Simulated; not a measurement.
**A single-point run on NdBi2BrO4**

The system is NdBi2BrO4, a slab in vacuum. Wanted, at the geometry given: the work function and the charge across the slab.

All numbers below are computed with an electronic-structure code (DFT, r2SCAN, dipole correction along c and an applied field of 0.066 V/Å, no spin polarisation, plane waves, PAW).

1 further run of the same task is left out (set aside as unsound or not needed).

## 1. Geometry

Cell: a = 9.476 Å, b = 3.890 Å, c = 19.342 Å, α = 90.00°, β = 90.00°, γ = 91.37°. Nearest neighbours (Å): Nd1: 6 O at 2.38 to 2.64; Bi2: 3 O at 2.26 to 2.64; Bi3: 3 O at 2.10 to 2.54; O4: 2 Nd at 2.49 to 2.57, 1 Bi at 2.64; O5: 2 Bi at 2.26 to 2.63, 1 Nd at 2.64; O6: 2 Nd at 2.38 to 2.60, 1 Bi at 2.47; O7: 2 Bi at 2.10 to 2.54, 1 Nd at 2.47; Br8: 4 Bi at 3.37 to 3.65.

Structure file:

```
Nd Bi O Br
1.0
     9.47567    0.00000    0.00000
    -0.09283    3.88901    0.00000
     0.00000    0.00000   19.34184
Nd Bi O Br
1 2 4 1
Direct
  0.99208 0.00208 0.44473
  0.69042 0.50488 0.55972
  0.27138 0.44850 0.55594
  0.82185 0.50601 0.43946
  0.84649 0.95369 0.56054
  0.15597 0.54658 0.44364
  0.13893 0.00819 0.55013
  0.50018 0.00291 0.45045
```

It is a restart: the density comes from an earlier run on this cell. A search with spin found a lower state; this run holds spin off, which is a constraint.

## 2. The run

Contents of input.yaml:

```yaml
crystal:
  lattice:
    - [9.475669, 0.0, 0.0]
    - [-0.092827, 3.889005, 0.0]
    - [0.0, 0.0, 19.34183638]
  atoms:
    - { symbol: Nd, position: [0.992085, 0.002076, 0.44473494] }
    - { symbol: Bi, position: [0.690421, 0.504879, 0.55972307] }
    - { symbol: Bi, position: [0.271376, 0.448504, 0.55594412] }
    - { symbol: O, position: [0.82185, 0.506013, 0.43946189] }
    - { symbol: O, position: [0.84649, 0.953691, 0.56053811] }
    - { symbol: O, position: [0.155972, 0.546585, 0.44363744] }
    - { symbol: O, position: [0.138932, 0.008188, 0.55012798] }
    - { symbol: Br, position: [0.500179, 0.002908, 0.45045315] }
kpoints:
  mp_grid: { grid: [2, 5, 1], shift: [0.5, 0.5, 0.0] }
magnetization:
  spin_polarized: false
scf:
  occupations: { method: fermi_dirac, width: 0.0656 }
  lower_state_search: "off"
  max_iter: 200
hamiltonian:
  pseudopotentials: { kind: paw }
  xc: r2scan
efield:
  axis: 3
  dipole_correction: true
  amplitude: 0.066
basis:
  ecutwfc: 500
  fft_grid_basis: typed
output:
  forces: true
  stress: true
  eigenvalues: true
  bader: true
  populations: true
  elf: true
  write_potential: true
  volumetric_format: npy
  dos:
    e_range: [-12, 8]
    de: 0.05
    projected: { site_lists: { Bi: [Bi], Br: [Br], Nd: [Nd], O: [O] } }
    method: { smearing: { sigma: 0.1, scheme: gaussian } }
  write_potential_components: true
checkpoint:
  read: saved_state
```

Log:

```text
Warning: RAYON_NUM_THREADS=4 ignored (pool sized by the plan → 4); use --threads N
Nd: projections on atomic orbitals take those of the free atom [Kr 4d10] 4f4 5s2 5p6 5d0 6s2, of charge +0.00 (hamiltonian.pseudopotentials.projection_atoms); the dataset's partial waves leave at most 1.1e-3 of an orbital's norm unspanned inside its sphere
Engine: dft, x86_64-unknown-linux-gnu
Pseudopotentials: kind: paw
Pseudopotential: Nd, paw, valence charge 14, recommended cutoff 500 eV (meta_gga), Nd.paw
Pseudopotential: Bi, paw, valence charge 15, recommended cutoff 500 eV (meta_gga), Bi.paw
Pseudopotential: O, paw, valence charge 6, recommended cutoff 500 eV (meta_gga), O.paw
Pseudopotential: Br, paw, valence charge 7, recommended cutoff 500 eV (meta_gga), Br.paw
Functional definition: r2SCAN
  parameter k0 = 0.174
  parameter k1 = 0.065
  parameter a1 = 4.9479
  exchange = r2scan_x(k0 = k0, k1 = k1, a1 = a1)
  correlation = r2scan_c
Crystal: 8 atoms, lattice volume = 712.765 Å³
Basis set: ecut = 500 eV, 18029 PW (Γ), exchange–correlation on 288×120×576 points (64 copies of the dense FFT grid, shifted against one another)
Bands: 46, of which v1, the nominal top of the filled ones, is band 38 counted from 1 (37 counted from 0)
Symmetry: 1 space group operations
Space group: P1 (ITA 1), of the structure as read, at distance tolerance 8.9e-5 Å
k-points: 5 of 10 (time reversal used)
Non-local potential: Nd, projectors of the file, l = 0: 3, l = 1: 2, l = 2: 2, l = 3: 3
Non-local potential: Bi, projectors of the file, l = 0: 2, l = 1: 2, l = 2: 2, l = 3: 2
Non-local potential: O, projectors of the file, l = 0: 2, l = 1: 2, l = 2: 1
Non-local potential: Br, projectors of the file, l = 0: 2, l = 1: 2, l = 2: 2
PAW form: soft (Blöchl's): semilocal exchange-correlation on the pseudo side does not see the compensation charge
PAW frozen core: Nd, regenerated for the run's functional (the file was generated under x = pbe(κ = 0.804, μ = 0.2195149727645171), c = pbe(β = 0.06672455060314922))
PAW frozen core: Bi, regenerated for the run's functional (the file was generated under x = pbe(κ = 0.804, μ = 0.2195149727645171), c = pbe(β = 0.06672455060314922))
PAW frozen core: O, regenerated for the run's functional (the file was generated under x = pbe(κ = 0.804, μ = 0.2195149727645171), c = pbe(β = 0.06672455060314922))
PAW frozen core: Br, regenerated for the run's functional (the file was generated under x = pbe(κ = 0.804, μ = 0.2195149727645171), c = pbe(β = 0.06672455060314922))
PAW one-centre angular grid: Nd, 2702 points (default); XC on 224 Gauss nodes
PAW one-centre angular grid: Bi, 590 points (default); XC on 160 Gauss nodes
PAW one-centre angular grid: O, 302 points (default); XC on 160 Gauss nodes
PAW one-centre angular grid: Br, 302 points (default); XC on 160 Gauss nodes
Initial density: read from a saved state, or passed on in memory by an earlier SCF of this step, an earlier step, the calling program or the single point that the run made first
Initial wavefunctions: pseudopotential atomic-orbital guess
Functional: x = r2scan, c = r2scan; τ floored in thin density (d = 2e-4 eV/Å³)
iter 1 solved again at ethr=2.80e-5 eV; its pass at ethr=3.10e-3 eV (dr2=2.10e-2 eV) is discarded
SCF iter   1: F=-37230.500977 eV  HF=-37230.089434 eV  |F-HF|=4.12e-1  |Δ(HF+E_count)|=         —  Δρ=4.17e-3  dr2=8.47e-3  dr2_τ=2.48e-2  ethr=2.80e-5  p=0.367 e·Å  D=9.32e-2 V/Å  ΔV_dip=-1.80 eV  dr2_dipole=1.63e-6  V_vac-E_F(+/−)=3.44/4.14 eV  ⟨swp⟩=2.4  Hψ=1407  notcnv=0
efield: sawtooth ramp at fractional position 0.9500 (handed on by an earlier solve), width 0.1000; the density the first Hamiltonian is built on has a dipole p = 0.367 e·Å; the dipole correction subtracts the counter field D = 9.32e-2 V/Å, which shifts the + side's vacuum level by -1.80 eV against the − side's; the planar-averaged density in the ramp window peaks in size at 3.0e-4 e/Å³
preconditioner: auto → LDOS  [metal: Δε(μ)=0.035 eV  Ē_g=4.982 eV  σ=0.066 eV  W_gap=0.13  n_scr=76 (ndim 8)  ℏωp=8.7 eV  f_vac=0.693  D(μ)=15.40/eV (n_scr^D=86)  β→1.0]
SCF iter   2: F=-37230.511628 eV  HF=-37230.516180 eV  |F-HF|=4.55e-3  |Δ(HF+E_count)|=   4.27e-1  Δρ=8.42e-4  dr2=4.91e-3  dr2_τ=1.16e-4  ethr=1.13e-5  p=0.370 e·Å  D=9.40e-2 V/Å  ΔV_dip=-1.82 eV  dr2_dipole=2.83e-4  V_vac-E_F(+/−)=3.35/4.07 eV  ⟨swp⟩=2.0  Hψ=480  notcnv=0
[... 31 lines left out ...]
SCF iter  34: F=-37230.516950 eV  HF=-37230.516950 eV  |F-HF|=1.08e-7  |Δ(HF+E_count)|=   1.18e-6  Δρ=8.60e-6  dr2=1.74e-7  dr2_τ=6.64e-9  ethr=9.52e-11  p=0.376 e·Å  D=9.54e-2 V/Å  ΔV_dip=-1.85 eV  dr2_dipole=4.94e-10  V_vac-E_F(+/−)=3.33/4.07 eV  ⟨swp⟩=3.8  Hψ=463  notcnv=0
SCF iter  35: F=-37230.516950 eV  HF=-37230.516950 eV  |F-HF|=3.52e-7  |Δ(HF+E_count)|=   3.28e-7  Δρ=7.42e-6  dr2=1.24e-7  dr2_τ=5.55e-9  ethr=9.52e-11  p=0.376 e·Å  D=9.54e-2 V/Å  ΔV_dip=-1.85 eV  dr2_dipole=3.26e-10  V_vac-E_F(+/−)=3.33/4.07 eV  ⟨swp⟩=2.4  Hψ=438  notcnv=0
SCF iter  36: F=-37230.516950 eV  HF=-37230.516950 eV  |F-HF|=2.04e-7  |Δ(HF+E_count)|=   3.00e-7  Δρ=4.31e-6  dr2=4.61e-8  dr2_τ=2.46e-9  ethr=9.52e-11  p=0.376 e·Å  D=9.54e-2 V/Å  ΔV_dip=-1.85 eV  dr2_dipole=4.03e-10  V_vac-E_F(+/−)=3.33/4.07 eV  ⟨swp⟩=14.0  Hψ=2243  notcnv=0
SCF 1 converged in 36 iterations: F = -37230.516950 eV  dr2 = 4.61e-8
WARN: The output density's exchange-correlation potential varies sharply where the density is thin. Do not read a vacuum level from v_tot or v_xc, or from such a field of the output density. On a cell that repeats whose density bears no net charge and no dipole along the vacuum's axis use v_es (v_loc + v_h of the components); under efield.dipole_correction with no amplitude use v_es + v_field, which holds any external_charges[].barrier, or the levels of the report's work_function block, which leave it out; under a non-zero efield.amplitude the vacuum is tilted and has no level; on a cell that repeats and bears such a dipole with no correction it is tilted too, and efield.dipole_correction with no amplitude gives each side of its ramp a level where efield: is served; in a cell that repeats whose density bears a net charge (total_charge, or a fill off its count) it is curved and has none; of a slab under crystal.periodic whose density bears no net charge use v_es, which has a level on each side, short of where the two are joined; of another it falls or rises all the way out and has none; of a slab beside external_charges read slab_vacuum_level instead, which it has where they leave it neutral. The grid or the basis barely resolves most such structure, and the values can differ between equally converged runs; as a rule a tighter scf.convergence.dr2_threshold does not remove it. Where the density itself ripples (under the LDA too) a higher basis.ecutwfc lessens it. The files hold the spikes' plane waves up to the density's cutoff. Files: v_tot_of_output_density and the like, and their columns of v_z.tsv (output.write_potential); v_xc_of_output_density and the like, and their columns of v_comp_z.tsv (output.write_potential_components). Measured: with its Gaussian average of σ = 0.25 Å subtracted twice, the exchange-correlation potential is over 0.1 eV at 286 of the grid points where the equally averaged density (valence and model cores) is under 1e-3 e/Å³, and 0.189 eV at the most among them, at an averaged density of 2.4e-9 e/Å³. The input density's (outcome.potential() and, of a run that writes arrays, v_tot and v_xc) is over 0.1 eV, so measured, at 3926 points of its own thin density, 0.566 eV at the most. See output.write_potential in the manual, Limitations
SCF converged after 36 iterations
Free energy (F): -37230.516950 eV
Harris-Foulkes:  -37230.516950 eV  (|F-HF|=2.04e-7)
Internal energy: -37230.311066 eV  (E = F + TS)
E sigma→0 (E₀):  -37230.414008 eV
Entropy (-TS):   -0.205884 eV (-25.736 meV/atom)
Fermi energy:    -0.978151 eV
Dipole field:    D = 0.095432 V/Å  (p = 0.375906 e·Å, saw-weighted, corrected)
Work function:   not extracted (applied field tilts the vacuum); planar V_es + V_field profile in the machine report
Levels:          The Fermi level and band energies are counted from a zero that moves with the ramp; work functions are not
--- Per-component energies (eV) ---
  E_band       = -1077.226661
  E_kinetic    = 1771.423048
  E_local      = -34149.459449  (includes V_loc(G=0)·N_el)
  E_nonlocal   = 1426.079325
  E_hartree    = 15836.496803
  E_xc         = -1034.353982
  E_vxc        = -1110.238181  (∫ρ·V_xc dr)
  E_paw        = -30102.242228  (= ΣΔE_a)
  E_vpaw       = -758.496497  (= ΣTr[D̂ρ^β])
  E_aug_tail   = 0.003357  (compensation charges beyond the density's cutoff)
  E_vtau       = 70.786312  (kinetic-family band-sum trace: ∫τ·v_τ [+ j·A + Jᵃ·Aᵃ] dr)
  E_efield     = -0.006873  (sawtooth field / dipole correction)
  E_vefield    = -0.317442  (∫n·V_field dr)
  E_ewald      = 9020.142728
  E_core_change = 1.606206  (= ΣΔE_core)
  E_smearing   = -0.205884  (= −TS)
  E_closure    = -0.000000  (closes the sum)
  Σ components = -37230.516950   (vs F -37230.516950, Δ=0.00e0)
--- Forces (eV/Å), atoms counted from 1 ---
  atom   1  Nd    -0.67584623    -0.34919258     1.76710213
  atom   2  Bi     3.58546172     0.54718554    -3.56309186
  atom   3  Bi    -2.34568037     0.30373092    -3.63608699
  atom   4  O      1.38224180    -0.13799774     1.55845248
  atom   5  O     -2.40018472    -0.17946926     0.18281063
  atom   6  O     -0.83929630    -0.54695455     1.52157205
  atom   7  O      1.34953012     0.27815648     0.66777801
  atom   8  Br    -0.05631842     0.08452145     1.50149996
  max |Σ_I F_I| component: 9.24e-5 eV/Å
--- Stress (GPa, compression-positive) ---
       -3.976096       0.160777       0.039196
        0.160821      -4.242498       0.465382
        0.039326       0.465288      -3.147023
  P = ⅓ Tr σ = -3.7885 GPa (-37.885 kbar)
--- Band table (eV; the first three rows and the last of 5) ---
[... 4 lines left out ...]
--- Löwdin populations: 8 sites ---
  site symbol       q [e]
     0     Nd     12.9130
     1     Bi     13.9361
     2     Bi     13.8223
     3      O      6.6254
     4      O      6.7156
     5      O      6.6294
     6      O      6.7098
     7     Br      7.3188
  spilling = 0.004398 (of n_electrons = 75.000000)
--- Bader charges: 8 sites ---
  site symbol  charge [e]  shift [e]
     0     Nd      2.1576     0.0006
     1     Bi      1.3735     0.0003
     2     Bi      1.4897     0.0006
     3      O     -1.1274     0.0001
     4      O     -1.0862     0.0003
     5      O     -1.1503     0.0007
     6      O     -1.1250     0.0009
     7     Br     -0.5320     0.0000
  estimated error of the sums over rays = 4.1e-4 e
```

Wall time 64 s (4 threads of an x86-64 CPU, shared host); peak memory 2.2 GiB.

## 3. Forces and stress

The largest forces, with each atom's nearest neighbour:

```csv
atom,force (eV/Å),nearest,distance (Å),direction
Bi2,5.084,O5,2.26,towards it
Bi3,4.338,O7,2.10,across
O5,2.414,Bi2,2.26,towards it
O4,2.088,Nd1,2.49,across
Nd1,1.924,O6,2.38,across
O6,1.822,Nd1,2.38,across
O7,1.531,Bi3,2.10,towards it
Br8,1.505,Bi2,3.37,towards it
```

Principal stresses (compression positive): -4.45, -3.94, -2.97 GPa; their mean, the pressure, is -3.79 GPa. They are means over slab and vacuum.

## 4. Density of states

Counts of states in windows (eV from the Fermi level; Gaussian smearing of 0.1 eV), total and projected:

```csv
from,to,total,Bi p,Br p,Nd f,O p
-6.0,-5.0,1.22,0.37,0.04,0.00,0.73
-5.0,-4.0,4.97,1.33,0.45,0.03,2.87
-4.0,-3.0,6.95,1.16,1.09,0.06,4.10
-3.0,-2.0,11.15,0.43,3.29,0.15,6.56
-2.0,-1.0,5.73,0.06,0.44,0.41,4.57
-1.0,0.0,2.57,0.13,0.01,2.31,0.06
```

The bands computed are complete only to about 1.2 eV above the Fermi level.

## 5. Atomic charges

Gathered by element (positive charge: electrons given up): Löwdin charges also hold the electrons that the projection spills.

```csv
element,atoms,Bader charge (e),Bader volume (Å³),Löwdin charge (e)
Nd,1,+2.16,20.9,+1.09
Bi,2,+1.37 to +1.49,32.1 to 33.2,+1.06 to +1.18
O,4,-1.15 to -1.09,18.0 to 21.3,-0.71 to -0.62
Br,1,-0.53,40.1,-0.32
```

The Löwdin projection spills 0.4 % of the electrons and depends on the orbitals chosen; where it disagrees with Bader's partition, neither is an observable.

## 6. Fields in real space

Maps in the plane spanned by a and c at height 0.002 along b (axes of the input's cell), one cell: a runs left to right (26 points from zero), c bottom to top (26 points), 90° apart. Near the nuclei they are pseudo-fields.

Valence density. Ten steps from '0' (0.00 e/Å³) to '9' (6.28 e/Å³), finer at the low end (step k begins (100^(k/10) - 1)/99 of the way up):
```
00000000000000000000000000
00000000000000000000000000
00000000000000000000000000
00000000000000000000000000
00000000000000000000000000
00000000000000000000000000
00000000000000000000000000
00000000000000000000000000
00000000000000000000000000
00111110000000000001123210
12578632100000000113589852
23799742111111111112478742
54344321112345432111122334
88731000124653564200001488
88631000013566653100001478
43200000001223221000000123
00000000000000000000000000
00000000000000000000000000
00000000000000000000000000
00000000000000000000000000
00000000000000000000000000
00000000000000000000000000
00000000000000000000000000
00000000000000000000000000
00000000000000000000000000
00000000000000000000000000
```

ELF. Ten even steps from '0' (0.00) to '9' (0.91):
```
00000000000000000000000000
00000000000000000000000000
00000000000000000000000000
00000000000000000000000000
00000000000000000000000000
00000000000000000000000000
00000000000000000000000000
00000000000000000000000000
00000000000000000000011110
00455310000000000001367751
05999852000000000014788982
06976873100234310014798981
62146520026899986100133115
59920000169910199600000698
79940000068985898500000798
86200000025788875100000147
00000000001223221000000000
00000000000000000000000000
00000000000000000000000000
00000000000000000000000000
00000000000000000000000000
00000000000000000000000000
00000000000000000000000000
00000000000000000000000000
00000000000000000000000000
00000000000000000000000000
```

Atoms within 0.2 Å of the plane, in fractions of a and c: Nd at (0.99, 0.44), O at (0.85, 0.56), O at (0.14, 0.55), Br at (0.50, 0.45).

Along short contacts, where the density is least:

```csv
contact,length (Å),minimum at (fraction),density (e/Å³),ELF
Bi3–O7,2.102,0.53,0.739,0.30
Nd1–O6,2.384,0.55,0.442,0.24
O6–O7,2.740,0.50,0.124,0.05
Br8–Bi2,3.371,0.53,0.124,0.16
```

Plane means along the normal (potential in eV from the Fermi level):

```
height (Å)  potential (eV)  density (e/Å³)
       0.0            3.73           0.000
       0.8            4.02           0.000
       1.6            4.12           0.000
       2.4            4.17           0.000
       3.2            4.22           0.000
       4.0            4.28           0.000
       4.8            4.33           0.000
       5.6            4.38           0.000
       6.4            4.40           0.002
       7.3            4.05           0.026
       8.1           -1.57           0.401
       8.9           -6.20           0.598
       9.7            0.48           0.161
      10.5          -10.35           0.787
      11.3           -6.40           0.500
      12.1            1.96           0.043
      12.9            2.90           0.004
      13.7            3.05           0.001
      14.5            3.12           0.000
      15.3            3.17           0.000
      16.1            3.23           0.000
      16.9            3.28           0.000
      17.7            3.33           0.000
      18.5            3.44           0.000
```

## 7. Outcome

```
                                                 quantity                                                      value
             above the lowest state of the earlier search                                         about 390 meV/atom
                                            largest force                                          5.084 eV/Å on Bi2
                                                character                                                      metal
density of states, mean within 0.25 eV of the Fermi level                                         12 per eV per cell
                                            Bader charges  Nd +2.16, Bi +1.37 to +1.49, O -1.15 to -1.09, Br -0.53 e
```

What this shows: With spin held off this is not the lowest state, so what follows is not the ground state's. Open 4f shells without U or exact exchange sit at the Fermi level and can make a metal of an insulator. For an open-shell oxide or halide, a metal at this level may be the functional's error. Forces reach 5.1 eV/Å, so the geometry is far from rest and the levels are not those of the relaxed cell. Nd loses most charge (+2.16 e on average) and O gains most (-1.12 e). Under an applied field the vacuum potential slopes, so no work function is read. Bi2 feels the largest force, 5.08 eV/Å, so the positions are not relaxed. The geometry is far from any minimum; its shortest contact is 2.10 Å.

Limits of this run: an odd count of electrons without spin polarisation forces a partly filled band; the exchange-correlation potential is rough where the density is thin; open f shell without moments; the k mesh is coarse for a cell without a gap; stress is the mean over slab and vacuum.
